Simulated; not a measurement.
A nudged elastic band was laid between two geometries of a periodic cell of 20 atoms, Ti₃ClO₆ (surface TiO2(111), adsorbate Cl2).

Method: DFT PBE-D3(BJ), scalar-relativistic, plane waves, PAW. Settings: PAW set soft_1, cutoff 420 eV, k mesh 2x2x1, gaussian smearing 0.02 eV, no spin polarisation.

| Item | Value |
| --- | --- |
| movable images | 5 |
| climbing image | yes |
| spring | 1.0 eV/Å² |
| optimiser | quadratic models (default) |
| start path | IDPP |
| force threshold | 0.03 eV/Å |
| iteration limit | 80 |
| end points | relaxed |
| atoms held | 1 to 6 |

Initial state:

```xyz
20
Lattice="5.4617 0.0000 0.0000 1.6042 5.2208 0.0000 0.0000 0.0000 18.8044" Properties=species:S:1:pos:R:3
Ti 0.000 0.000 1.000
Ti 2.731 2.018 2.094
O 1.261 0.932 2.430
O 1.469 3.725 2.094
O 4.200 3.103 1.757
O 3.992 0.311 2.094
Ti 5.232 3.868 3.315
Ti 1.131 0.841 4.535
O 6.604 4.877 4.484
O 5.421 2.389 4.303
O 2.764 2.044 3.886
O 3.873 4.481 4.305
Ti 3.796 2.819 5.784
Ti 6.493 4.750 6.370
O 5.037 3.715 6.738
O 3.919 1.195 6.565
O 1.031 0.760 6.250
O 2.298 3.403 6.585
Cl 4.605 0.700 8.803
Cl 5.399 -0.068 10.541
```

Final state:

Only the atoms that move by more than 0.05 Å are listed.
```
Ti7 5.289 3.907 3.399
Ti8 1.009 0.745 4.492
O10 5.416 2.398 4.366
O12 3.885 4.474 4.365
Ti13 3.625 2.676 5.618
Ti14 6.701 4.948 6.781
O15 4.906 3.624 6.954
O16 3.836 1.081 6.386
O18 2.161 3.346 6.388
Cl19 4.410 3.255 8.492
Cl20 5.438 -0.019 9.008
```

**Question.** Which bonds break or form, and what moves?

**Answer.** Contacts lost: Ti14–Cl19, Cl19–Cl20. Contacts made: Ti14–Cl20, O15–Cl19. The atom that moves furthest is Cl19, by 2.58 Å; four of its nearest neighbours are Cl20 2.06, O16 2.39, Ti14 2.72, O17 3.18 Å at the first end and O15 1.66, Ti13 3.04, O16 3.08, O18 3.08 Å at the last.

**Question.** What energy profile does the band end with?

**Answer.** The run converged. The highest image is number 4 of 0 to 6, 0.45 eV above the first end and 0.40 eV above the last; the last end lies 0.05 eV above the first. The profile has 2 maxima (images 2, 4) with wells between them (image 3): this band takes more than one step, which may be the mechanism or a detour left from its start path. By the program's own check the climbing image is of a kind that is not told: the force calls were inconclusive, a negative curvature could not be distinguished from the path's own, the only one lies far off the path, or fixed occupations may fill a level only in part (lowest curvatures found: -3.14 and 0.27 eV/Å²). Limits of this set-up: coarse k mesh, thin slab, slab without dipole correction.

```
image  path coordinate (Å)  energy (eV)  Ti14–Cl19 (Å)  Cl19–Cl20 (Å)  Ti14–Cl20 (Å)
    0                 0.00         0.00           2.72           2.06           4.22
    1                 1.40         0.07           2.90           2.02           4.20
    2                 2.80         0.12           3.98           2.01           3.74
    3                 4.19         0.07           3.88           2.01           2.90
    4                 5.58         0.45           3.35           2.29           2.71
    5                 6.32         0.12           3.21           2.94           2.32
    6                 7.06         0.05           3.32           3.32           2.27
```

**Question.** What is the geometry of the highest image?

**Answer.** 
```xyz
20
Lattice="5.4617 0.0000 0.0000 1.6042 5.2208 0.0000 0.0000 0.0000 18.8044" Properties=species:S:1:pos:R:3
Ti 0.000 0.000 1.000
Ti 2.731 2.018 2.094
O 1.261 0.932 2.430
O 1.469 3.725 2.094
O 4.200 3.103 1.757
O 3.992 0.311 2.094
Ti 5.256 3.867 3.318
Ti 1.105 0.808 4.556
O 6.639 4.867 4.448
O 5.442 2.398 4.321
O 2.752 2.069 3.873
O 3.909 4.482 4.358
Ti 3.672 2.769 5.668
Ti 6.442 4.793 6.404
O 4.925 3.655 6.930
O 3.700 1.068 6.195
O 0.915 0.704 6.289
O 2.146 3.303 6.393
Cl 5.111 2.299 8.326
Cl 5.133 0.128 9.040
```

Run time: 9.1 min on 2 threads of AMD EPYC 9R45 96-Core Processor (Zen 5), on a shared host, peak memory 1.8 GiB.
